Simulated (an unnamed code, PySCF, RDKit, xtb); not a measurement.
# LiBTe: from the formula to a structure

Given the formula LiBTe and nothing else, which arrangement of the atoms is the most stable in the gas at 400 K, and what are its properties?

Plan: many cheap relaxations first (GFN2-xTB), then density-functional screening, relaxation at B3LYP-D3(BJ)/def2-SVP, vibrations and a final energy. The numbers are computed, not measured.

6 further runs of the same task are left out: 6 set aside as unsound or not needed.

## 1. Possible bonding patterns

A program enumerates the bonding patterns with one Lewis structure each (two rings at most, one unusual centre or charged pair), with their diastereomers. O–O, O–halogen and N–halogen bonds and N–N–N chains are not drawn. That gives 3 candidates.

```
label            SMILES     spin
 c182  [Li-]1[B]=[Te+]1  singlet
 c862      [Li][B]=[Te]  singlet
 c997        [Li][Te]#B  singlet
```

Candidates are built by distance geometry, with a force field where one applies, in up to four conformers (letters a to d). 2 starts with atoms placed at random are added, to find patterns that the rules miss.

## 2. First filter: tight binding

All 5 starts are relaxed the same way. One of them, c108 (atoms placed at random), in full:

Contents of start.xyz:

```xyz
3
c108
B     -0.402900     1.537220    -0.630810
Li    -0.836120    -1.184790     0.306630
Te    -0.028180    -0.176780    -1.664950
```

The run is started by

```
xtb start.xyz --gfn 2 --opt
```

Log (excerpt; [...] marks lines left out):

```text
* xtb version 6.7.1
[...]
          :  # basis functions                  18          :
[...]
          :  # electrons                        10          :
[...]
          :  Hamiltonian                  GFN2-xTB          :
[...]
          :  net charge                          0          :
          :  unpaired electrons                  0          :
[...]
   *** convergence criteria satisfied after 25 iterations ***
[...]
   *** GEOMETRY OPTIMIZATION CONVERGED AFTER 23 ITERATIONS ***
[...]
   *** convergence criteria satisfied after 3 iterations ***
[...]
         ::                     SUMMARY                     ::
         :::::::::::::::::::::::::::::::::::::::::::::::::::::
         :: total energy              -4.519321197899 Eh    ::
         :: gradient norm              0.000090326204 Eh/a0 ::
         :: HOMO-LUMO gap              3.188622929200 eV    ::
         ::.................................................::
         :: SCC energy                -4.551122342247 Eh    ::
         :: -> isotropic ES            0.017185022930 Eh    ::
         :: -> anisotropic ES          0.001533857890 Eh    ::
         :: -> anisotropic XC         -0.012927597682 Eh    ::
         :: -> dispersion             -0.001355333358 Eh    ::
         :: repulsion energy           0.031801144347 Eh    ::
         :: add. restraining           0.000000000000 Eh    ::
         :: total charge               0.000000000000 e     ::
         :::::::::::::::::::::::::::::::::::::::::::::::::::::
[...]
         5        2.0000           -0.2921768              -7.9505 (HOMO)
         6                         -0.1749970              -4.7619 (LUMO)
[...]
     #   Z          covCN         q      C6AA      α(0)
     1   5 B        1.799    -0.009    45.006    14.134
     2   3 Li       0.838     0.138    48.250    21.677
     3  52 Te       0.980    -0.129   439.150    39.054
[...]
     #   Z sym  total        # sym  WBO       # sym  WBO       # sym  WBO
 ---------------------------------------------------------------------------
     1   5 B    3.323 --     3 Te   2.294     2 Li   1.029
     2   3 Li   1.190 --     1 B    1.029     3 Te   0.161
     3  52 Te   2.455 --     1 B    2.294     2 Li   0.161
 ---------------------------------------------------------------------------
[...]
molecular dipole:
                 x           y           z       tot (Debye)
 q only:       -0.361      -0.250       0.892
   full:       -0.934      -0.649       2.307       6.538
molecular quadrupole (traceless):
[...]
          | TOTAL ENERGY               -4.519321197899 Eh   |
          | GRADIENT NORM               0.000090326204 Eh/α |
          | HOMO-LUMO GAP               3.188622929200 eV   |
           -------------------------------------------------
[...]
```

## 3. The minima found

5 of the 5 relaxations converged; 3 ended on a minimum already found. 2 distinct structures remain:

```
label             start  SMILES after     spin  energy (kcal/mol)
c862a  drawn and random  [Li][B]=[Te]  singlet                0.0
c997a             drawn    [Li][Te]#B  singlet               42.1
```

## 4. Second filter: single points

A choice of the minima (the low ones first, few conformers of a pattern, up to a cap) and the lowest that fell apart get a single point at r2SCAN-D4/def2-SVP on the tight-binding geometry, and one at HF/STO-3G for comparison. The lowest singlets are also tried as triplets at the same geometry (label ending in t). The first, c862a:

Contents of input.yaml:

```yaml
crystal:
  periodic: [false, false, false]
  atoms:
    - {symbol: B, position_ang: [-1.283021, -0.531142, 1.733151]}
    - {symbol: Li, position_ang: [-0.590949, -0.171298, 3.567335]}
    - {symbol: Te, position_ang: [-1.956061, -0.881865, -0.054021]}
basis:
  gaussian:
    orbitals: def2-SVP
hamiltonian:
  xc: {name: r2SCAN}
  dispersion: d4
scf:
  lower_state_search: off
output:
  orbitals: {seedname: orbitals}
```

The run is started by

```
dft run input.yaml --threads 1 --pin off --max-ram 2610MiB --events-out events.jsonl --progress --plain --runs-dir runs
```

Log (excerpt; [...] marks lines left out):

```text
Warning: RAYON_NUM_THREADS=1 ignored (pool sized by the plan → 1); use --threads N
Functional definition: r2SCAN
  name "r2SCAN"
[...]
610 factors; their error is unknown
[...]
mean field -8174.72896845 eV, -300.4157485603 hartree, gradient 3.7e-6 eV, S^2 0.000000; 0 other end points of the search recorded, 0 dependent functions left out
reference -8174.72898229 eV, -300.4157490690 hartree; 16, 16 occupied and 33, 33 virtual orbitals, 610 factors
Total energy: -8174.74142926 eV, -300.4162064865 hartree
Checks for a lower state left out: stability, starts, cluster_reference, orbital_swaps, neighbouring_geometries, increment
```

It took 0.68 s on 1 thread of Intel Xeon 6975P-C (Granite Rapids), shared host.

Relative energies in kcal/mol, each column from its lowest structure that stays in one piece:

```
 label        SMILES     spin  GFN2-xTB  HF/STO-3G  r2SCAN-D4/def2-SVP
 c862a  [Li][B]=[Te]  singlet       0.0        0.0                 0.0
 c997a    [Li][Te]#B  singlet      42.1       36.0                31.0
c862at  [Li][B]=[Te]  triplet         –          –                60.0
c997at    [Li][Te]#B  triplet         –          –                60.7
```

## 5. Refinement at B3LYP-D3(BJ)/def2-SVP

3 candidates are relaxed at B3LYP-D3(BJ)/def2-SVP (chosen among the lowest in one piece, with other spins of them). The first, c862a:

Edit input.yaml of step 4 so:

```diff
@@ -9,8 +9,8 @@
     orbitals: def2-SVP
-hamiltonian:
-  xc: {name: r2SCAN}
-  dispersion: d4
+relax:
+  f_tol: 0.003
 scf:
   lower_state_search: off
-output:
-  orbitals: {seedname: orbitals}
+hamiltonian:
+  xc: {name: B3LYP}
+  dispersion: d3bj
```

The run is started by

```
dft run input.yaml --threads 1 --pin off --max-ram 2610MiB --events-out events.jsonl --progress --plain --runs-dir runs
```

Log (excerpt; [...] marks lines left out):

```text
Warning: RAYON_NUM_THREADS=1 ignored (pool sized by the plan → 1); use --threads N
[...]
Functional definition: B3LYP
  name "B3LYP"
[...]
685 factors; integrals over basis functions are off by at most 3.0e-4 eV
[...]
mean field -8175.18864179 eV, -300.4326412439 hartree, gradient 5.5e-6 eV, S^2 0.000000; 0 other end points of the search recorded, 0 dependent functions left out
[...]
reference -8175.18885808 eV, -300.4326491923 hartree; 16, 16 occupied and 33, 33 virtual orbitals, 685 factors
relax step   1: F+E_penalty+E_count = -8175.33009742 eV  Δ(F+E_penalty+E_count) = +0.000e0 eV  max|allowed force component| = 1.150e0 eV/Å  Δτ_max = 0.0000 Å  (13 SCF iters, accepted)
[...]
relax step   3: F+E_penalty+E_count = -8175.40643685 eV  Δ(F+E_penalty+E_count) = -5.866e-4 eV  max|allowed force component| = 3.348e-3 eV/Å  Δτ_max = 0.0088 Å  (14 SCF iters, accepted)
[...]
relax step   4: F+E_penalty+E_count = -8175.40643736 eV  Δ(F+E_penalty+E_count) = -5.113e-7 eV  max|allowed force component| = 1.067e-4 eV/Å  Δτ_max = 0.0002 Å  (9 SCF iters, accepted)
Total energy: -8175.40665415 eV, -300.4406530504 hartree
Atom 0 at    -1.290969    -0.535472     1.711212 Å, force     0.000107    -0.000019    -0.000046 eV/Å
Atom 1 at    -0.558338    -0.154230     3.654257 Å, force    -0.000050     0.000010     0.000027 eV/Å
Atom 2 at    -1.980724    -0.894603    -0.119004 Å, force    -0.000057     0.000009     0.000018 eV/Å
Dipole moment:     0.578999     0.301314     1.535671 e Å
Checks for a lower state left out: stability, starts, cluster_reference, orbital_swaps, neighbouring_geometries, increment
```

Run time: 3.3 s. Hardware: 1 thread of Intel Xeon 6975P-C (Granite Rapids), shared host.

Energy change by step (eV): 0.0000, -0.0758, -0.0763, -0.0763.

After the run. Bond lengths: B1–Li2 2.111 Å, B1–Te3 1.989 Å. Angles: Li2–B1–Te3 180.0°.

## 6. Ranking at B3LYP-D3(BJ)/def2-SVP

```
 label     spin  r2SCAN-D4/def2-SVP (kcal/mol)  B3LYP-D3(BJ)/def2-SVP, relaxed (kcal/mol)     time                           note
 c862a  singlet                            0.0                                        0.0    3.3 s                               
 c997a  singlet                           31.0                                        0.0     21 s          same minimum as c862a
c862at  triplet                           60.0                                       40.4  2.1 min  rearranged to [Li]1[B][Te]1 ‡
```

‡ marks the bonded skeleton alone, with all bonds drawn single: no Lewis structure was assigned that passes a check against the bond lengths.

c862a: Bond lengths: B1–Li2 2.111 Å, B1–Te3 1.989 Å. Angles: Li2–B1–Te3 180.0°.

c997a: Bond lengths: B1–Li2 2.111 Å, B1–Te3 1.989 Å. Angles: Li2–B1–Te3 180.0°.

c862at: Bond lengths: B1–Te3 2.094 Å, Li2–Te3 2.519 Å. Angles: B1–Te3–Li2 58.6°.

## 7. Are they minima? Harmonic frequencies

The lowest few in one piece go on as finalists. Harmonic vibrations at B3LYP-D3(BJ)/def2-SVP test each finalist and give the zero-point energy and the thermal terms. The first, c862a:

Contents of input.yaml:

```yaml
crystal:
  periodic: [false, false, false]
  atoms:
    - {symbol: B, position_ang: [0.000000, 0.000000, -0.040903]}
    - {symbol: Li, position_ang: [0.000000, 0.000000, 2.070380]}
    - {symbol: Te, position_ang: [0.000000, 0.000000, -2.029477]}
basis:
  gaussian:
    orbitals: def2-SVP
hamiltonian:
  xc: {name: B3LYP}
  dispersion: d3bj
scf:
  lower_state_search: off
phonons: {}
```

The run is started by

```
dft run input.yaml --threads 1 --pin off --max-ram 2610MiB --events-out events.jsonl --progress --plain --runs-dir runs
```

Log (excerpt; [...] marks lines left out):

```text
Warning: RAYON_NUM_THREADS=1 ignored (pool sized by the plan → 1); use --threads N
Functional definition: B3LYP
  name "B3LYP"
[...]
685 factors; integrals over basis functions are off by at most 3.5e-4 eV
[...]
mean field -8175.26896221 eV, -300.4355929648 hartree, gradient 4.7e-6 eV, S^2 0.000000; 0 other end points of the search recorded, 0 dependent functions left out
[...]
reference -8175.26917900 eV, -300.4356009318 hartree; 16, 16 occupied and 33, 33 virtual orbitals, 685 factors
[...]
685 factors; integrals over basis functions are off by at most 3.5e-4 eV
[...]
mean field -8175.26895996 eV, -300.4355928822 hartree, gradient 1.2e-6 eV, S^2 0.000000; 0 other end points of the search recorded, 0 dependent functions left out
[...]
reference -8175.26917675 eV, -300.4356008492 hartree; 16, 16 occupied and 33, 33 virtual orbitals, 685 factors
[...]
685 factors; integrals over basis functions are off by at most 3.5e-4 eV
[...]
reference -8175.26903598 eV, -300.4355956759 hartree; 16, 16 occupied and 33, 33 virtual orbitals, 685 factors
[...]
685 factors; integrals over basis functions are off by at most 3.4e-4 eV
mean field -8175.26895445 eV, -300.4355926796 hartree, gradient 2.1e-6 eV, S^2 0.000000; 0 other end points of the search recorded, 0 dependent functions left out
[...]
reference -8175.26917127 eV, -300.4356006476 hartree; 16, 16 occupied and 33, 33 virtual orbitals, 685 factors
Total energy: -8175.40665416 eV, -300.4406530508 hartree
Atom 0 at     0.000000     0.000000    -0.040903 Å, force    -0.000000     0.000000    -0.000002 eV/Å
Atom 1 at     0.000000     0.000000     2.070380 Å, force     0.000000    -0.000000     0.000012 eV/Å
Atom 2 at     0.000000     0.000000    -2.029477 Å, force    -0.000000    -0.000000    -0.000010 eV/Å
Dipole moment:    -0.000000    -0.000000     1.668626 e Å
Vibrations: 158.43 158.43 435.58 926.72 cm⁻¹, zero-point energy 0.104094 eV
Checks for a lower state left out: stability, starts, cluster_reference, orbital_swaps, neighbouring_geometries, increment
```

Wall time 14 s (1 thread of Intel Xeon 6975P-C (Granite Rapids), shared host).

## 8. Thermal terms of the finalists

At 400 K and 1 atm, ideal gas, rigid rotor and harmonic oscillator:

```
 label           SMILES     spin  point group  lowest mode (cm⁻¹)  zero-point (kcal/mol)  G − E (kcal/mol)
 c862a     [Li][B]=[Te]  singlet          C∞v                 158                    2.4             -20.2
c862at  [Li]1[B][Te]1 ‡  triplet           Cs                 318                    2.0             -22.8
```

‡ marks the bonded skeleton alone, with all bonds drawn single: no Lewis structure was assigned that passes a check against the bond lengths.

## 9. Last filter: a higher level

Each finalist gets a single point at CCSD(T)/def2-TZVPP.

c862a, CCSD(T)/def2-TZVPP:

Edit input.yaml of step 7 so:

```diff
@@ -8,8 +8,5 @@
   gaussian:
-    orbitals: def2-SVP
-hamiltonian:
-  xc: {name: B3LYP}
-  dispersion: d3bj
-scf:
-  lower_state_search: off
-phonons: {}
+    orbitals: def2-TZVPP
+correlation:
+  method: ccsd_t
+  frozen_orbitals: {Li: 0, Te: 4, B: 1}
```

The run is started by

```
dft run input.yaml --threads 1 --pin off --max-ram 2610MiB --events-out events.jsonl --progress --plain --runs-dir runs
```

Log (excerpt; [...] marks lines left out):

```text
Warning: RAYON_NUM_THREADS=1 ignored (pool sized by the plan → 1); use --threads N
Functional definition: HF
  name "HF"
[...]
824 factors; integrals over basis functions are off by at most 1.2e-3 eV
[...]
mean field -8139.56483571 eV, -299.1234905170 hartree, gradient 6.1e-6 eV, S^2 0.000000; 0 other end points of the search recorded, 0 dependent functions left out
5 core orbitals not correlated: weight in the atoms' cores, before any rotation towards them, 1.000 or more for the frozen orbitals, at most 0.000 for the correlated occupied ones
reference -8139.56483571 eV, -299.1234905170 hartree; 11, 11 occupied and 84, 84 virtual orbitals, 824 factors
second order -16.05231231 eV of doubles, -0.00000000 eV of singles
cycle   1  -15.05821694 eV  change    9.9e-1 eV  update   1.3e-1
[...]
cycle  10  -15.63290535 eV  change   -2.7e-5 eV  update   1.7e-5
perturbative correction -0.58705855 eV, -0.0215740037 hartree
Total energy: -8155.78479961 eV, -299.7195631960 hartree
```

It took 4.5 s on 1 thread of Intel Xeon 6975P-C (Granite Rapids), shared host.

## 10. c862at at CCSD(T)/def2-TZVPP

Contents of input.yaml:

```yaml
crystal:
  periodic: [false, false, false]
  atoms:
    - symbol: B
      position_ang: [-2.427969, -0.404146, 2.053279]
    - symbol: Li
      position_ang: [-0.247519, -0.364732, 2.749906]
    - symbol: Te
      position_ang: [-1.154542, -0.815426, 0.443280]
basis:
  gaussian:
    orbitals: def2-TZVPP
magnetization:
  spin_polarized: true
  initial_magnetization: 2
correlation:
  method: ccsd_t
  frozen_orbitals: {Li: 0, Te: 4, B: 1}
scf:
  omitted_lower_state_checks: [cluster_reference]
```

The run is started by

```
dft run input.yaml --threads 1 --pin off --max-ram 2610MiB --events-out events.jsonl --progress --plain --runs-dir runs
```

Log (excerpt; [...] marks lines left out):

```text
Warning: RAYON_NUM_THREADS=1 ignored (pool sized by the plan → 1); use --threads N
Functional definition: HF
  name "HF"
[...]
824 factors; integrals over basis functions are off by at most 8.1e-4 eV
[...]
mean field -8138.60609124 eV, -299.0882573076 hartree, gradient 2.9e-6 eV, S^2 2.050461; 6 other end points of the search recorded, 0 dependent functions left out
5 core orbitals not correlated: weight in the atoms' cores, before any rotation towards them, 1.000 or more for the frozen orbitals, at most 0.000 for the correlated occupied ones
reference -8138.60609124 eV, -299.0882573076 hartree; 12, 10 occupied and 83, 85 virtual orbitals, 824 factors
second order -15.10772910 eV of doubles, -0.00000000 eV of singles
cycle   1  -14.31808163 eV  change    7.9e-1 eV  update   1.0e-1
[...]
cycle  13  -14.81947533 eV  change    1.5e-5 eV  update   2.1e-5
perturbative correction -0.48270456 eV, -0.0177390652 hartree
Total energy: -8153.90827112 eV, -299.6506020461 hartree
Checks for a lower state left out: cluster_reference
```

It took 16 s on 1 thread of Intel Xeon 6975P-C (Granite Rapids), shared host; peak memory 0.62 GiB.

## 11. Free energies and the winner

Energies in kcal/mol from c862a; G adds the thermal terms to the CCSD(T)/def2-TZVPP energy.

```
 label           SMILES     spin  B3LYP-D3(BJ)/def2-SVP  HF/def2-TZVPP  MP2/def2-TZVPP  CCSD(T)/def2-TZVPP     G  share at equilibrium     T1
 c862a     [Li][B]=[Te]  singlet                    0.0            0.0             0.0                 0.0   0.0               100.0 %  0.020
c862at  [Li]1[B][Te]1 ‡  triplet                   40.4           22.1            43.9                43.3  40.8               < 0.1 %  0.023
```

‡ marks the bonded skeleton alone, with all bonds drawn single: no Lewis structure was assigned that passes a check against the bond lengths.

Lowest found: c862a, `[Li][B]=[Te]`, a singlet of point group C∞v. Bond lengths: B1–Li2 2.111 Å, B1–Te3 1.989 Å. Angles: Li2–B1–Te3 180.0°.

```xyz
3

B     0.0000    0.0000   -0.0409
Li    0.0000    0.0000    2.0704
Te    0.0000    0.0000   -2.0295
```

## 12. Density, orbitals and dipole (PBE0/def2-TZVPD)

Contents of input.yaml:

```yaml
crystal:
  periodic: [false, false, false]
  atoms:
    - symbol: B
      position_ang: [0.000000, 0.000000, -0.040903]
    - symbol: Li
      position_ang: [0.000000, 0.000000, 2.070380]
    - symbol: Te
      position_ang: [0.000000, 0.000000, -2.029477]
basis:
  gaussian:
    orbitals: def2-TZVPD
output: {forces: true, orbitals: {seedname: orbitals}}
hamiltonian:
  xc: {name: PBE0}
```

The run is started by

```
dft run input.yaml --threads 1 --pin off --max-ram 2610MiB --events-out events.jsonl --progress --plain --runs-dir runs
```

Log (excerpt; [...] marks lines left out):

```text
Warning: RAYON_NUM_THREADS=1 ignored (pool sized by the plan → 1); use --threads N
Functional definition: PBE0
  name "PBE0"
[...]
807 factors; their error is unknown
[...]
mean field -8172.46878282 eV, -300.3326882705 hartree, gradient 4.4e-5 eV, S^2 0.000000; 0 other end points of the search recorded, 0 dependent functions left out
[...]
reference -8172.46882736 eV, -300.3326899073 hartree; 16, 16 occupied and 97, 97 virtual orbitals, 807 factors
Total energy: -8172.46882736 eV, -300.3326899073 hartree
Atom 0 at     0.000000     0.000000    -0.040903 Å, force    -0.000000    -0.000000    -0.422312 eV/Å
Atom 1 at     0.000000     0.000000     2.070380 Å, force     0.000000     0.000000     0.059811 eV/Å
Atom 2 at     0.000000     0.000000    -2.029477 Å, force     0.000000     0.000000     0.362501 eV/Å
Dipole moment:    -0.000000    -0.000000     1.725305 e Å
```

It took 1.6 s on 1 thread of Intel Xeon 6975P-C (Granite Rapids), shared host.

## 13. Frequencies after a tight-binding relaxation (GFN2-xTB)

Contents of start.xyz:

```xyz
3
c862a
B      0.000000     0.000000    -0.040903
Li     0.000000     0.000000     2.070380
Te     0.000000     0.000000    -2.029477
```

The run is started by

```
xtb start.xyz --gfn 2 --ohess tight
```

Log (excerpt; [...] marks lines left out):

```text
* xtb version 6.7.1
[...]
          :  # basis functions                  18          :
[...]
          :  # electrons                        10          :
[...]
          :  Hamiltonian                  GFN2-xTB          :
[...]
          :  net charge                          0          :
          :  unpaired electrons                  0          :
[...]
   *** convergence criteria satisfied after 23 iterations ***
[...]
   *** GEOMETRY OPTIMIZATION CONVERGED AFTER 6 ITERATIONS ***
[...]
   *** convergence criteria satisfied after 4 iterations ***
[...]
         ::                     SUMMARY                     ::
         :::::::::::::::::::::::::::::::::::::::::::::::::::::
         :: total energy              -4.519321191693 Eh    ::
         :: gradient norm              0.000185321683 Eh/a0 ::
         :: HOMO-LUMO gap              3.188334925710 eV    ::
         ::.................................................::
         :: SCC energy                -4.551098420769 Eh    ::
         :: -> isotropic ES            0.017183358622 Eh    ::
         :: -> anisotropic ES          0.001534116307 Eh    ::
         :: -> anisotropic XC         -0.012928042951 Eh    ::
         :: -> dispersion             -0.001355319273 Eh    ::
         :: repulsion energy           0.031777229076 Eh    ::
         :: add. restraining           0.000000000000 Eh    ::
         :: total charge              -0.000000000000 e     ::
         :::::::::::::::::::::::::::::::::::::::::::::::::::::
[...]
         5        2.0000           -0.2921822              -7.9507 (HOMO)
         6                         -0.1750131              -4.7623 (LUMO)
[...]
     #   Z          covCN         q      C6AA      α(0)
     1   5 B        1.799    -0.009    45.006    14.134
     2   3 Li       0.838     0.138    48.251    21.677
     3  52 Te       0.980    -0.129   439.151    39.054
[...]
molecular dipole:
                 x           y           z       tot (Debye)
 q only:        0.000       0.000       0.994
   full:        0.000       0.000       2.572       6.538
molecular quadrupole (traceless):
[...]
          | TOTAL ENERGY               -4.519321191712 Eh   |
          | TOTAL ENTHALPY             -4.510489744275 Eh   |
          | TOTAL FREE ENERGY          -4.541524662055 Eh   |
          | GRADIENT NORM               0.000185465147 Eh/α |
[...]
```

[end of part 1 of 2]
